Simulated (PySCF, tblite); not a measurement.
**C₄H₁₃GeNSi: geometry, infrared bands and NMR shifts**

Wanted: the infrared bands and NMR shifts of C₄H₁₃GeNSi (`C=C[C@@H](NC)[GeH2][SiH3]`), by calculation.

The runs use tblite 0.8.0 and PySCF 2.14.0, with density-fitted response routines of our own; the level of theory stands in each step. All values are computed, except where a source is named. Atoms count from 0, in the outputs and in this text.

### 1 Starting geometry

20 atoms, charge 0, multiplicity 1; geometry from: force field or distance geometry start.

Bonds of the start (Å): C0–C1 1.34, C1–C2 1.48, C2–N3 1.45, N3–C4 1.43, C2–Ge5 1.93, Ge5–Si6 2.31, C0–H7 1.09, C0–H8 1.09, C1–H9 1.09, C2–H10 1.12, N3–H11 1.01, C4–H12 1.12, C4–H13 1.13, C4–H14 1.10, Ge5–H15 1.54, Ge5–H16 1.55, Si6–H17 1.48, Si6–H18 1.49, Si6–H19 1.47.

### 2 Optimising the geometry with GFN2-xTB

What the job is given:

```
{"job": {"kind": "relax", "xc": "GFN2-xTB", "basis": "xTB"}, "charge": 0, "multiplicity": 1}
C     -0.849000    -1.327900     1.735700
C     -0.528500    -0.220400     1.050900
C     -0.377300    -0.272800    -0.417100
N     -1.104800     0.754200    -1.129400
C     -2.514600     0.747200    -0.919300
Ge     1.448300    -0.201300    -1.024200
Si     2.972400     0.237300     0.650900
H     -1.012900    -2.230600     1.149900
H     -0.963000    -1.339200     2.816400
H     -0.349500     0.720400     1.575400
H     -0.782000    -1.260800    -0.744300
H     -0.661300     1.660000    -1.187100
H     -2.838000     1.593600    -0.265200
H     -2.963400     0.962000    -1.938700
H     -2.937900    -0.204700    -0.573200
H      1.806500    -1.512500    -1.758600
H      1.588100     0.953100    -2.049100
H      2.846400     1.612400     1.183700
H      2.895400    -0.752000     1.764100
H      4.319800     0.092600     0.075900
```

The run is started by

```sh
$ OMP_NUM_THREADS=1 python probes_run.py task.json out
```

This one command runs all jobs of the session in turn.

Log:

```text
step      E/eV     max force
  0    -590.54036    2.197
  1    -590.69126    1.099
  2    -590.75752    0.747
  3    -590.79992    0.625
  4    -590.83545    0.407
  5    -590.85732    0.330
  6    -590.87404    0.251
  7    -590.88668    0.286
  8    -590.89977    0.288
  9    -590.90994    0.206
 10    -590.91642    0.157
 11    -590.92125    0.180
 12    -590.92664    0.238
 13    -590.93218    0.222
 14    -590.93654    0.145
 15    -590.93969    0.135
 16    -590.94252    0.123
 17    -590.94533    0.124
 18    -590.94760    0.093
 19    -590.94915    0.089
 20    -590.95042    0.102
 21    -590.95186    0.112
 22    -590.95353    0.113
 23    -590.95537    0.107
 24    -590.95741    0.121
 25    -590.95967    0.118
 26    -590.96193    0.129
 27    -590.96395    0.138
 28    -590.96588    0.128
 29    -590.96829    0.129
 30    -590.97173    0.168
 31    -590.97583    0.171
 32    -590.97976    0.126
 33    -590.98364    0.173
 34    -590.98656    0.282
 35    -590.99092    0.218
 36    -590.99534    0.191
 37    -591.00152    0.170
 38    -591.00485    0.184
 39    -591.01036    0.196
 40    -591.01401    0.126
 41    -591.01676    0.161
 42    -591.01974    0.119
 43    -591.02311    0.115
 44    -591.02588    0.123
 45    -591.02885    0.094
 46    -591.03076    0.096
 47    -591.03250    0.103
 48    -591.03385    0.086
 49    -591.03485    0.073
 50    -591.03578    0.067
 51    -591.03669    0.056
 52    -591.03725    0.048
 53    -591.03784    0.039
 54    -591.03812    0.035
 55    -591.03831    0.028
 56    -591.03849    0.024
 57    -591.03868    0.031
 58    -591.03886    0.032
 59    -591.03905    0.031
 60    -591.03923    0.030
 61    -591.03941    0.028
 62    -591.03958    0.028
 63    -591.03977    0.035
 64    -591.03998    0.030
 65    -591.04018    0.023
 66    -591.04033    0.026
 67    -591.04046    0.024
 68    -591.04058    0.027
 69    -591.04072    0.024
 70    -591.04087    0.027
 71    -591.04101    0.020
 72    -591.04114    0.022
 73    -591.04126    0.022
 74    -591.04138    0.022
 75    -591.04150    0.020
 76    -591.04162    0.023
 77    -591.04173    0.025
 78    -591.04184    0.026
 79    -591.04196    0.021
 80    -591.04209    0.019
 81    -591.04221    0.024
 82    -591.04233    0.030
 83    -591.04247    0.030
 84    -591.04263    0.023
 85    -591.04279    0.025
 86    -591.04293    0.024
 87    -591.04307    0.027
 88    -591.04321    0.025
 89    -591.04335    0.023
 90    -591.04347    0.023
 91    -591.04355    0.023
 92    -591.04363    0.020
 93    -591.04372    0.020
 94    -591.04382    0.023
 95    -591.04391    0.021
 96    -591.04399    0.018
 97    -591.04405    0.018
 98    -591.04412    0.022
 99    -591.04421    0.030
100    -591.04429    0.029
101    -591.04438    0.022
102    -591.04446    0.023
103    -591.04456    0.025
104    -591.04466    0.030
105    -591.04479    0.034
106    -591.04496    0.035
107    -591.04516    0.040
108    -591.04537    0.044
109    -591.04557    0.042
110    -591.04577    0.040
111    -591.04604    0.043
112    -591.04643    0.065
113    -591.04700    0.081
114    -591.04753    0.087
115    -591.04787    0.063
116    -591.04846    0.041
117    -591.04888    0.045
118    -591.04945    0.070
119    -591.04991    0.064
120    -591.05062    0.054
121    -591.05114    0.065
122    -591.05191    0.078
123    -591.05274    0.084
124    -591.05405    0.078
125    -591.05495    0.045
126    -591.05537    0.059
127    -591.05581    0.064
128    -591.05644    0.056
129    -591.05719    0.068
130    -591.05801    0.071
131    -591.05877    0.079
132    -591.05973    0.067
133    -591.06118    0.066
134    -591.06201    0.072
135    -591.06311    0.082
136    -591.06405    0.084
137    -591.06563    0.121
138    -591.06745    0.097
139    -591.06876    0.082
140    -591.06965    0.078
141    -591.07061    0.055
142    -591.07166    0.053
143    -591.07242    0.051
144    -591.07331    0.070
145    -591.07434    0.053
146    -591.07520    0.089
147    -591.07586    0.065
148    -591.07648    0.071
149    -591.07716    0.062
150    -591.07787    0.045
151    -591.07867    0.052
152    -591.07942    0.088
153    -591.08017    0.099
154    -591.08106    0.113
155    -591.08208    0.083
156    -591.08307    0.069
157    -591.08385    0.053
158    -591.08443    0.053
159    -591.08497    0.071
160    -591.08557    0.079
161    -591.08628    0.078
162    -591.08703    0.071
163    -591.08775    0.074
164    -591.08838    0.052
165    -591.08897    0.068
166    -591.08965    0.076
167    -591.09053    0.077
168    -591.09153    0.094
169    -591.09241    0.077
170    -591.09299    0.065
171    -591.09353    0.053
172    -591.09389    0.039
173    -591.09421    0.033
174    -591.09450    0.046
175    -591.09484    0.049
176    -591.09526    0.048
177    -591.09569    0.051
178    -591.09609    0.045
179    -591.09647    0.042
180    -591.09677    0.040
181    -591.09696    0.039
182    -591.09708    0.021
183    -591.09718    0.017
184    -591.09733    0.022
185    -591.09744    0.021
186    -591.09756    0.024
187    -591.09764    0.022
188    -591.09772    0.018
189    -591.09778    0.018
190    -591.09784    0.015
191    -591.09789    0.013
192    -591.09794    0.012
193    -591.09800    0.014
194    -591.09806    0.018
195    -591.09812    0.020
196    -591.09820    0.019
197    -591.09830    0.025
198    -591.09839    0.023
199    -591.09849    0.021
200    -591.09857    0.021
201    -591.09867    0.019
202    -591.09879    0.021
203    -591.09897    0.029
204    -591.09920    0.034
205    -591.09948    0.048
206    -591.09979    0.048
207    -591.10004    0.034
208    -591.10019    0.024
209    -591.10030    0.019
210    -591.10040    0.025
211    -591.10051    0.029
212    -591.10062    0.023
213    -591.10070    0.019
214    -591.10078    0.023
215    -591.10084    0.016
216    -591.10088    0.011
217    -591.10090    0.009
```

The steps of the relaxation: (not every step is listed)

| step | energy from step 0 (eV) | largest force (eV/Å) |
| --- | --- | --- |
| 0 | 0.0000 | 2.1973 |
| 1 | -0.1509 | 1.0986 |
| 2 | -0.2172 | 0.7475 |
| 3 | -0.2596 | 0.6249 |
| 4 | -0.2951 | 0.4073 |
| 5 | -0.3170 | 0.3303 |
| 6 | -0.3337 | 0.2512 |
| 7 | -0.3463 | 0.2859 |
| 8 | -0.3594 | 0.2883 |
| 28 | -0.4255 | 0.1278 |
| 48 | -0.4935 | 0.0856 |
| 68 | -0.5002 | 0.0273 |
| 88 | -0.5029 | 0.0253 |
| 108 | -0.5050 | 0.0445 |
| 128 | -0.5161 | 0.0557 |
| 148 | -0.5361 | 0.0707 |
| 168 | -0.5512 | 0.0942 |
| 188 | -0.5574 | 0.0182 |
| 208 | -0.5598 | 0.0243 |
| 212 | -0.5603 | 0.0230 |
| 213 | -0.5603 | 0.0194 |
| 214 | -0.5604 | 0.0232 |
| 215 | -0.5605 | 0.0162 |
| 216 | -0.5605 | 0.0108 |
| 217 | -0.5605 | 0.0093 |

Close pairs (by a distance rule), those that changed most:

```
   bond  before (Å)  after (Å)  change (Å)
 C2–Ge5       1.925      2.015      +0.090
 C4–H13       1.134      1.090      -0.045
Ge5–H16       1.550      1.511      -0.039
Ge5–Si6       2.307      2.340      +0.033
Ge5–H15       1.545      1.519      -0.026
  N3–C4       1.425      1.451      +0.026
Si6–H18       1.491      1.466      -0.025
 C2–H10       1.117      1.093      -0.024
```

The next job starts from the end point, and lists it.

### 3 Harmonic vibrations with GFN2-xTB

What the job is given:

```
{"job": {"kind": "ir", "xc": "GFN2-xTB", "basis": "xTB"}, "charge": 0, "multiplicity": 1}
C     -1.160876    -1.826409     1.601947
C     -0.694574    -0.698035     1.094307
C     -0.439600    -0.459265    -0.349730
N     -0.741823     0.887985    -0.816534
C     -2.163527     1.169163    -0.894232
Ge     1.507182    -0.683849    -0.817696
Si     2.862871     0.921883     0.211954
H     -1.427515    -2.657815     0.969215
H     -1.288661    -1.969818     2.661697
H     -0.430594     0.126848     1.749538
H     -1.019322    -1.161830    -0.954079
H     -0.312462     1.550967    -0.173406
H     -2.688048     1.036112     0.062772
H     -2.304082     2.194649    -1.234308
H     -2.610450     0.495236    -1.625450
H      1.897839    -2.119287    -0.511756
H      1.544987    -0.649084    -2.327512
H      2.446435     2.270270    -0.180021
H      2.745001     0.826336     1.669929
H      4.272071     0.756622    -0.139670
```

Log:

```text
mode    cm-1     km/mol
  1      22.7      0.15
  2      45.5      0.12
  3      63.7      0.42
  4      69.9      0.28
  5      93.6      3.31
  6     155.7      1.51
  7     197.3      0.59
  8     218.4      2.59
  9     281.7      4.33
 10     321.2     36.93
 11     338.1      9.27
 12     371.4      1.56
 13     458.6     31.15
 14     473.2      5.22
 15     481.3      1.14
 16     548.1      3.41
 17     614.0    296.66
 18     622.3    179.12
 19     730.6    260.28
 20     785.2    388.03
 21     791.7    110.58
 22     793.7    149.89
 23     837.6    126.92
 24     865.4    113.91
 25     877.2     17.20
 26     927.6      6.33
 27     999.9      5.72
 28    1013.1     12.36
 29    1074.7     21.28
 30    1090.0     18.95
 31    1135.2      7.50
 32    1150.3     11.21
 33    1196.6      2.79
 34    1261.3      8.70
 35    1303.8      1.60
 36    1398.5     15.51
 37    1415.7      3.11
 38    1421.0     18.57
 39    1488.1      4.74
 40    1499.1      3.81
 41    1695.2     21.19
 42    1852.1    375.31
 43    1942.6    532.20
 44    2233.5    274.55
 45    2243.4    283.95
 46    2266.7    309.16
 47    2875.4     81.94
 48    2930.9     33.98
 49    3006.0     14.05
 50    3009.2     74.12
 51    3011.0     41.36
 52    3092.0     22.56
 53    3117.6     52.21
 54    3311.7     23.20
```

Which atoms move in the most intense modes:

| cm⁻¹ | km/mol | atoms |
| --- | --- | --- |
| 614 | 296.7 | H16 78 % |
| 731 | 260.3 | C2 27 %, C1 15 % |
| 785 | 388.0 | H18 25 %, H17 21 %, H19 20 % |
| 1852 | 375.3 | H15 79 %, H16 20 % |
| 1943 | 532.2 | H16 79 %, H15 20 % |
| 2234 | 274.6 | H18 97 % |
| 2243 | 283.9 | H17 96 % |
| 2267 | 309.2 | H19 96 % |

### 4 Nuclear shieldings: PBE0/pcSseg-1

Settings changed since step 3:

```diff
@@ -1,2 +1,2 @@
-{"job": {"kind": "ir", "xc": "GFN2-xTB", "basis": "xTB"}, "charge": 0, "multiplicity": 1}
+{"job": {"kind": "nmr", "xc": "PBE0", "basis": "pcSseg-1"}, "charge": 0, "multiplicity": 1}
 C     -1.160876    -1.826409     1.601947
```

With the program's defaults for keys left out, this is: GIAO PBE0/pcSseg-1 NMR shielding, non-relativistic, gas phase.

Log:

```text
coarse grid: 71808 points
cycle   1  E = -2580.4690940400  dE = -1.861e-01  |g| = 9.028e-01  |ddm| = 4.013e+00
cycle   2  E = -2580.4480993296  dE =  2.099e-02  |g| = 9.089e-01  |ddm| = 1.065e+00
cycle   3  E = -2580.5409423821  dE = -9.284e-02  |g| = 1.025e-01  |ddm| = 6.840e-01
cycle   4  E = -2580.5426500641  dE = -1.708e-03  |g| = 3.271e-02  |ddm| = 1.179e-01
cycle   5  E = -2580.5428834903  dE = -2.334e-04  |g| = 8.300e-03  |ddm| = 3.244e-02
cycle   6  E = -2580.5428981468  dE = -1.466e-05  |g| = 1.852e-03  |ddm| = 1.017e-02
cycle   7  E = -2580.5428988257  dE = -6.789e-07  |g| = 8.929e-04  |ddm| = 2.325e-03
final grid: 150624 points
cycle   8  E = -2580.5429818890  dE =  2.907e-07  |g| = 1.513e-03  |ddm| = 3.326e-03
cycle   9  E = -2580.5429806472  dE =  1.242e-06  |g| = 2.654e-03  |ddm| = 3.745e-03
cycle  10  E = -2580.5429824808  dE = -1.834e-06  |g| = 1.372e-04  |ddm| = 2.373e-03
cycle  11  E = -2580.5429824852  dE = -4.392e-09  |g| = 1.088e-05  |ddm| = 1.112e-04
cycle  12  E = -2580.5429824852  dE = -1.637e-11  |g| = 5.003e-06  |ddm| = 1.581e-05
converged SCF energy = -2580.5429824852

GIAO shielding tensors (ppm)
atom      isotropic    diamagn.    paramagn.     s11        s22        s33       span
  0 C       67.363     254.236    -186.873    -46.745     85.811    163.024    209.769
  1 C       33.720     257.927    -224.207    -79.674     47.997    132.837    212.512
  2 C      125.285     251.110    -125.825    104.067    123.748    148.039     43.972
  3 N      209.092     322.606    -113.514    177.831    193.715    255.729     77.898
  4 C      147.206     244.941     -97.735    126.165    130.904    184.548     58.383
  5 Ge    1559.725    2757.658   -1197.933   1465.466   1518.707   1695.001    229.535
  6 Si     469.557     880.287    -410.730    462.899    469.855    475.917     13.018
  7 H       26.319      32.191      -5.871     22.407     25.371     31.180      8.773
  8 H       26.442      29.895      -3.453     22.926     25.381     31.020      8.093
  9 H       25.745      34.127      -8.382     22.138     25.754     29.343      7.204
 10 H       28.498      35.661      -7.163     26.503     28.107     30.885      4.382
 11 H       31.874      36.851      -4.977     22.367     34.896     38.359     15.992
 12 H       28.907      29.631      -0.725     23.910     27.528     35.281     11.371
 13 H       28.984      28.574       0.410     24.394     26.378     36.181     11.787
 14 H       29.568      29.710      -0.142     25.307     27.398     35.998     10.691
 15 H       27.879      30.522      -2.643     21.050     23.058     39.529     18.479
 16 H       27.732      30.559      -2.827     21.197     22.832     39.168     17.971
 17 H       28.155      29.077      -0.922     24.055     26.800     33.608      9.554
 18 H       28.150      28.993      -0.843     24.122     26.499     33.827      9.705
 19 H       28.256      28.171       0.085     24.326     25.392     35.050     10.724
```

It took 78 s on 1 thread of Arm Neoverse N1, shared host; peak memory 0.96 GiB.

Shifts follow as δ = σ(reference) − σ, with reference shieldings (ppm) from runs at the same level and on the same kind of geometry: 1H TMS 31.72, 13C TMS 186.9, 29Si TMS 349.2, 15N NH3 267.7, 73Ge GeMe4 1331. The references are single molecules in the gas phase, so shifts against H2O, NH3, PH3, H3PO4 or CFCl3 are not on the usual liquid scales and can be off by tens of ppm. Atoms listed in one row are averaged.

| atoms | environment | σ (ppm) | δ (ppm) |
| --- | --- | --- | --- |
| C1 | alkene CH | 33.7 | 153.2 |
| C0 | terminal =CH2 carbon | 67.4 | 119.6 |
| C2 | allylic sp3 CH bonded to Ge and N | 125.3 | 61.6 |
| C4 | methyl carbon bonded to N | 147.2 | 39.7 |
| H9 | hydrogen on an alkene CH | 25.74 | 5.97 |
| H7 | hydrogen on a terminal =CH2 carbon | 26.32 | 5.40 |
| H8 | hydrogen on a terminal =CH2 carbon | 26.44 | 5.27 |
| H16 | hydrogen on a germanium bonded to C, Si | 27.73 | 3.98 |
| H15 | hydrogen on a germanium bonded to C, Si | 27.88 | 3.84 |
| H17, H18, H19 | hydrogen on a silicon bonded to Ge | 28.19 | 3.53 |
| H10 | hydrogen on an allylic sp3 CH bonded to Ge and N | 28.50 | 3.22 |
| H12, H13, H14 | hydrogen on a methyl carbon bonded to N | 29.15 | 2.56 |
| H11 | hydrogen on an amine nitrogen | 31.87 | -0.16 |
| N3 | amine nitrogen | 209.1 | 58.6 |
| Ge5 | germanium bonded to C, Si, 2 H | 1560 | -229 |
| Si6 | silicon bonded to Ge, 3 H | 469.6 | -120.4 |

The run also stored atomic charges by several schemes (e):

| atoms | Mulliken | IAO | Hirshfeld | ESP fit |
| --- | --- | --- | --- | --- |
| C0 | -0.13 | -0.33 | -0.11 | -0.46 |
| C1 | -0.16 | -0.15 | -0.05 | -0.10 |
| C2 | -0.35 | -0.21 | -0.05 | 0.09 |
| N3 | -0.48 | -0.41 | -0.17 | -0.61 |
| C4 | -0.10 | -0.31 | -0.08 | -0.21 |
| Ge5 | 0.11 | 0.35 | 0.23 | 0.02 |
| Si6 | 0.33 | 0.30 | 0.22 | 0.26 |

Mayer bond orders: C0–C1 1.96, C1–C2 0.98, C2–N3 0.94, N3–C4 0.99, C2–Ge5 0.84, Ge5–Si6 0.91.

### 5 Summary of results

| quantity | value |
| --- | --- |
| strongest single infrared mode (GFN2-xTB) | 1943 cm⁻¹, 532 km/mol |
| zero-point energy (GFN2-xTB) | 94.4 kcal/mol |
| 13C shifts against TMS (PBE0/pcSseg-1) | 153.2, 119.6, 61.6, 39.7 ppm |
| 1H shifts against TMS (PBE0/pcSseg-1, means over atoms taken as alike) | 5.97, 5.40, 5.27, 3.98, 3.84, 3.53, 3.22, 2.56, -0.16 ppm |
| 15N shifts against NH3 (PBE0/pcSseg-1) | 58.6 ppm |
| 73Ge shifts against GeMe4 (PBE0/pcSseg-1) | -229 ppm |
| 29Si shifts against TMS (PBE0/pcSseg-1) | -120.4 ppm |

Over 217 steps the energy fell by 0.561 eV; of the close pairs, C2–Ge5 changed most, 1.925 to 2.015 Å. No mode is imaginary among the 54: a minimum at this level. The strongest single mode, at 1943 cm⁻¹, moves mainly H16. GFN2-xTB is a fitted tight-binding method: band positions and strengths are rough. Its intensities can rank the bands wrongly. The most deshielded carbon is C1 (alkene CH), at 153.2 ppm: the olefinic region. The most deshielded hydrogen is H9 (hydrogen on an alkene CH), at 5.97 ppm: a vinylic proton, deshielded by the sp2 carbon and the C=C anisotropy. At PBE0/pcSseg-1: The widest tensor belongs to Ge5: span 230 ppm, with a paramagnetic part of -1198 ppm. Spin-orbit coupling is left out, which matters for shieldings and couplings at and beside the heavy atoms.
